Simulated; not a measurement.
# FeP: the cost of one run

Method: DFT PBE, scalar-relativistic, plane waves, PAW.

## Step 1: The starting structure

Symmetry: Fd-3m, No. 227, cubic system. Conventional cell: a = 6.464 Å, b = 6.464 Å, c = 6.464 Å, α = 90.00°, β = 90.00°, γ = 90.00°. Fe (site symmetry -43m) is surrounded by 4 P at 2.80 Å and 4 Fe at 2.80 Å. Around P (site symmetry -43m) lie 4 P at 2.80 Å and 4 Fe at 2.80 Å.

As a file:

```
CELL_PARAMETERS angstrom
0.00000 3.23196 3.23196
3.23196 0.00000 3.23196
3.23196 3.23196 0.00000
ATOMIC_POSITIONS crystal
Fe 0.00000 0.00000 0.00000
Fe 0.25000 0.25000 0.25000
P 0.50000 0.50000 0.50000
P 0.75000 0.75000 0.75000
```

Recipe of the guess: species swapped into a database cell of LiIn (Fd-3m, No. 227), with Fe on the Li sites and P on the In sites. Lengths come from tabulated atomic sizes and are only a guess.

## Step 2: Probe: one point on a coarse mesh

input.yaml reads:

```yaml
crystal:
  lattice:
    - [0.0, 3.23196194, 3.23196194]
    - [3.23196194, 0.0, 3.23196194]
    - [3.23196194, 3.23196194, 0.0]
  atoms:
    - { symbol: Fe, position: [0.0, 0.0, 0.0], spin: 4.0 }
    - { symbol: Fe, position: [0.25, 0.25, 0.25], spin: 4.0 }
    - { symbol: P, position: [0.5, 0.5, 0.5] }
    - { symbol: P, position: [0.75, 0.75, 0.75] }
basis:
  ecutwfc: 420
kpoints:
  mp_grid: { grid: [6, 6, 6] }
hamiltonian:
  xc: pbe
scf:
  occupations: { method: gaussian, width: 0.1 }
  lower_state_search: "off"
output:
  forces: true
  stress: true
  eigenvalues: true
  populations: true
magnetization:
  spin_polarized: true
```

Command:

```bash
$ dft run input.yaml --threads 1 --pin off --max-ram 2048MiB --backend cpu --events-out ev --progress --plain --runs-dir out
```

What time and memory should one allow on 1 thread of Arm Neoverse V1, shared host?

About 5.9 s, with a peak of 0.35 GiB.
